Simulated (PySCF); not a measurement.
# C5H8N2OS: a tour of settings, part 2 of 2

PySCF 2.14.0. Atoms count from 0. Earlier steps stand in the parts before.

## 5. Nuclear shieldings: PBE0/pcSseg-1

The job: settings as JSON, then the geometry in Å.

```
{"job": {"kind": "nmr", "xc": "PBE0", "basis": "pcSseg-1", "pop": false, "scf": {"conv": 1e-11}}, "charge": 0, "multiplicity": 1}
C     -2.461684     0.051157     1.073031
O     -1.313943    -0.539881     0.520447
C     -1.080060    -0.178306    -0.821538
C      0.297591    -0.710051    -1.210542
C      1.340985    -0.127112    -0.334328
N      2.546298     0.188593    -0.687607
C      3.207900     0.688816     0.373296
N      2.585818     0.775915     1.512047
S      1.058643     0.214069     1.348817
H     -3.363946    -0.258421     0.532552
H     -2.520113    -0.289708     2.104301
H     -2.394633     1.145595     1.051307
H     -1.106143     0.917587    -0.928641
H     -1.854659    -0.606169    -1.474880
H      0.299329    -1.797010    -1.088995
H      0.523947    -0.476287    -2.251016
H      4.227672     1.013241     0.271840
```

With the program's defaults for keys left out, this is: GIAO PBE0/pcSseg-1 NMR shielding, non-relativistic, gas phase.

The program printed:

```text
final grid: 143960 points
cycle   1  E = -777.5335564204  dE =  1.628e+00  |g| = 6.034e-01  |ddm| = 3.913e+00
cycle   2  E = -777.4432300176  dE =  9.033e-02  |g| = 9.194e-01  |ddm| = 1.242e+00
cycle   3  E = -777.6045049795  dE = -1.613e-01  |g| = 1.027e-01  |ddm| = 7.892e-01
cycle   4  E = -777.6058252184  dE = -1.320e-03  |g| = 6.936e-02  |ddm| = 1.419e-01
cycle   5  E = -777.6069490306  dE = -1.124e-03  |g| = 1.706e-02  |ddm| = 7.524e-02
cycle   6  E = -777.6070033597  dE = -5.433e-05  |g| = 6.218e-03  |ddm| = 1.659e-02
cycle   7  E = -777.6070108230  dE = -7.463e-06  |g| = 2.318e-03  |ddm| = 5.898e-03
cycle   8  E = -777.6070120237  dE = -1.201e-06  |g| = 5.048e-04  |ddm| = 2.335e-03
cycle   9  E = -777.6070120782  dE = -5.447e-08  |g| = 1.908e-04  |ddm| = 6.473e-04
cycle  10  E = -777.6070120857  dE = -7.488e-09  |g| = 5.399e-05  |ddm| = 2.024e-04
cycle  11  E = -777.6070120863  dE = -6.664e-10  |g| = 1.768e-05  |ddm| = 6.126e-05
cycle  12  E = -777.6070120864  dE = -6.162e-11  |g| = 7.725e-06  |ddm| = 1.793e-05
cycle  13  E = -777.6070120864  dE = -1.069e-11  |g| = 2.385e-06  |ddm| = 9.635e-06
cycle  14  E = -777.6070120864  dE =  6.821e-13  |g| = 6.086e-07  |ddm| = 2.699e-06
converged SCF energy = -777.6070120864

GIAO shielding tensors (ppm)
atom      isotropic    diamagn.    paramagn.     s11        s22        s33       span
  0 C      126.562     243.262    -116.700     94.206    101.161    184.320     90.114
  1 O      305.995     401.083     -95.089    279.070    310.762    328.152     49.083
  2 C      112.553     248.110    -135.557     84.340     96.348    156.972     72.632
  3 C      150.966     247.185     -96.220    140.686    150.328    161.884     21.198
  4 C       -8.568     263.163    -271.731    -94.171    -27.593     96.059    190.229
  5 N      -64.681     329.091    -393.772   -299.460   -106.155    211.573    511.033
  6 C       23.914     254.290    -230.376    -51.337     36.024     87.055    138.392
  7 N      -60.555     337.171    -397.726   -271.336   -119.679    209.351    480.687
  8 S       76.645    1058.764    -982.119   -140.877    142.085    228.728    369.605
  9 H       28.135      27.733       0.402     24.140     25.508     34.757     10.617
 10 H       27.571      28.696      -1.125     23.484     24.932     34.298     10.814
 11 H       28.326      29.462      -1.136     24.263     26.423     34.291     10.028
 12 H       28.523      32.301      -3.778     24.540     28.154     32.873      8.332
 13 H       27.725      30.271      -2.546     23.243     26.984     32.948      9.706
 14 H       28.261      29.732      -1.471     24.713     26.408     33.662      8.950
 15 H       28.431      29.908      -1.477     22.573     27.657     35.063     12.490
 16 H       23.208      27.792      -4.584     19.050     23.908     26.666      7.616
```

Wall time 34 s (1 thread of Arm Neoverse V2, shared host); peak memory 0.89 GiB.

In short: δ C4 195.5, C6 163.0, C2 74.4, C0 60.4, H16 8.51, H9 3.71 ppm (means over like atoms).

## 6. Nuclear shieldings: HF/MINI

Settings changed since step 5:

```diff
@@ -1,2 +1,2 @@
-{"job": {"kind": "nmr", "xc": "PBE0", "basis": "pcSseg-1", "pop": false, "scf": {"conv": 1e-11}}, "charge": 0, "multiplicity": 1}
+{"job": {"kind": "nmr", "xc": "HF", "basis": "MINI", "pop": true, "scf": {"level_shift": 0.3, "guess": "atom"}}, "charge": 0, "multiplicity": 1}
 C     -2.461684     0.051157     1.073031
```

Method: GIAO HF/MINI NMR shielding, non-relativistic, gas phase.

The program printed:

```text
final grid: 143960 points
cycle   1  E = -770.0501430920  dE =  4.425e+00  |g| = 7.176e-01  |ddm| = 6.202e+00
cycle   2  E = -770.2307375361  dE = -1.806e-01  |g| = 1.887e-01  |ddm| = 1.228e+00
cycle   3  E = -770.2441557292  dE = -1.342e-02  |g| = 7.243e-02  |ddm| = 3.029e-01
cycle   4  E = -770.2478554802  dE = -3.700e-03  |g| = 3.667e-02  |ddm| = 1.740e-01
cycle   5  E = -770.2489851033  dE = -1.130e-03  |g| = 1.969e-02  |ddm| = 9.492e-02
cycle   6  E = -770.2494938135  dE = -5.087e-04  |g| = 9.491e-03  |ddm| = 7.547e-02
cycle   7  E = -770.2496285752  dE = -1.348e-04  |g| = 4.529e-03  |ddm| = 4.047e-02
cycle   8  E = -770.2496584801  dE = -2.990e-05  |g| = 2.243e-03  |ddm| = 1.973e-02
cycle   9  E = -770.2496645910  dE = -6.111e-06  |g| = 1.044e-03  |ddm| = 9.089e-03
cycle  10  E = -770.2496656032  dE = -1.012e-06  |g| = 4.406e-04  |ddm| = 3.564e-03
cycle  11  E = -770.2496657649  dE = -1.618e-07  |g| = 1.604e-04  |ddm| = 1.360e-03
cycle  12  E = -770.2496657866  dE = -2.166e-08  |g| = 6.302e-05  |ddm| = 4.786e-04
cycle  13  E = -770.2496657900  dE = -3.410e-09  |g| = 2.408e-05  |ddm| = 1.866e-04
cycle  14  E = -770.2496657905  dE = -4.952e-10  |g| = 9.174e-06  |ddm| = 6.958e-05
level shift removed, Fock matrix diagonalised once more
converged SCF energy = -770.2496657905

GIAO shielding tensors (ppm)
atom      isotropic    diamagn.    paramagn.     s11        s22        s33       span
  0 C      179.645     238.616     -58.971    155.539    159.663    223.732     68.193
  1 O      443.265     371.870      71.394    413.469    430.189    486.135     72.666
  2 C      174.721     234.607     -59.886    155.880    160.383    207.902     52.022
  3 C      206.741     232.386     -25.645    197.971    208.844    213.408     15.437
  4 C       77.405     240.194    -162.790     -8.174     65.399    174.988    183.162
  5 N      -19.911     311.510    -331.421   -427.239     11.814    355.692    782.932
  6 C      101.885     250.785    -148.900     21.552    126.073    158.029    136.477
  7 N      -78.330     314.644    -392.975   -503.711    -94.089    362.810    866.521
  8 S      382.782    1043.861    -661.079    175.496    352.494    620.356    444.860
  9 H       28.659      27.816       0.843     23.525     25.959     36.493     12.968
 10 H       27.789      26.090       1.699     22.009     24.986     36.372     14.363
 11 H       28.893      24.798       4.094     23.823     27.076     35.778     11.955
 12 H       29.181      24.129       5.052     24.253     28.474     34.816     10.563
 13 H       28.176      28.382      -0.206     21.898     27.090     35.541     13.644
 14 H       27.889      25.653       2.236     22.127     25.085     36.455     14.328
 15 H       27.477      27.328       0.150     19.489     25.684     37.258     17.769
 16 H       20.804      29.440      -8.636     18.309     20.644     23.460      5.150
```

It took 3 s on 1 thread of Arm Neoverse V2, shared host; peak memory 0.52 GiB.

This run: δ C4 166.2, C6 141.7, C2 68.9, C0 64.0, H16 10.47, H14 3.59 ppm (means over like atoms).

## 7. Run by run: NMR shifts

Shifts (ppm) of some atoms, chosen among heavy atoms and hydrogens apart, means over like atoms, with basis size and wall time:

| run | C4 | C6 | H16 | H12 | O1 | N5 | N7 | functions | time |
| --- | --- | --- | --- | --- | --- | --- | --- | --- | --- |
| PBE/pcSseg-1 | 189.2 | 159.4 | 8.43 | 3.70 | 47.7 | 331.0 | 326.1 | 200 | 40 s |
| mPW1PW91/pcseg-1 | 199.2 | 160.6 | 8.53 | 3.63 | 28.4 | 314.7 | 313.7 | 170 | 22 s |
| PBE0/pcSseg-1 | 195.5 | 163.0 | 8.51 | 3.59 | 30.1 | 332.4 | 328.3 | 200 | 34 s |
| HF/MINI | 166.2 | 141.7 | 10.47 | 2.60 | -43.7 | 338.1 | 396.5 | 57 | 3 s |

## 8. Results

This closing draws on all 2 parts.

```
                                                             quantity                                            value
                                ¹³C shifts against TMS (PBE/pcSseg-1)               189.2, 159.4, 77.6, 62.3, 37.5 ppm
¹H shifts against TMS (PBE/pcSseg-1, means over atoms taken as alike)                       8.43, 3.80, 3.70, 3.43 ppm
                                ¹⁷O shifts against H2O (PBE/pcSseg-1)                                         47.7 ppm
                                ¹⁵N shifts against NH3 (PBE/pcSseg-1)                                 331.0, 326.1 ppm
                                       shieldings of S (PBE/pcSseg-1)                                      S8 65.5 ppm
                                      lowest singlet (wB97X/pcSseg-1)                      5.54 eV (224 nm), f = 0.004
                             brightest single state of those computed                     state 11, 8.44 eV, f = 0.141
                       range of the shift of O1 (minimal bases aside)                                 28.4 to 47.7 ppm
                                        property runs in this session  5, of which 0 failed and 1 gave unsound results
```

What this shows: Single values in the summary come from the first sound run of each kind (PBE/pcSseg-1; wB97X/pcSseg-1), which need not be the best level. At PBE/pcSseg-1: The widest tensor belongs to N5: span 488 ppm, with a paramagnetic part of -393 ppm. NICS(1)zz of -31 ppm above the planar ring from C4 marks a diatropic (aromatic) ring current. The lowest singlet, at 5.54 eV, is HOMO−1→LUMO 0.51, HOMO−2→LUMO 0.47 and is weak; of the 12 states computed, the strongest absorption comes from states 11 to 12 together at 8.44 eV (the last computed, so partners may be missing). The basis of wB97X/pcSseg-1 has no diffuse functions, so Rydberg states are missing and the high states are unreliable. Leaving out the minimal-basis runs, which are unusable for shieldings: Among the atoms with a shift in every run: In ppm, O1 moves most: its shift spreads over 19.3 ppm, from 28.4 (mPW1PW91/pcseg-1) to 47.7 (PBE/pcSseg-1).
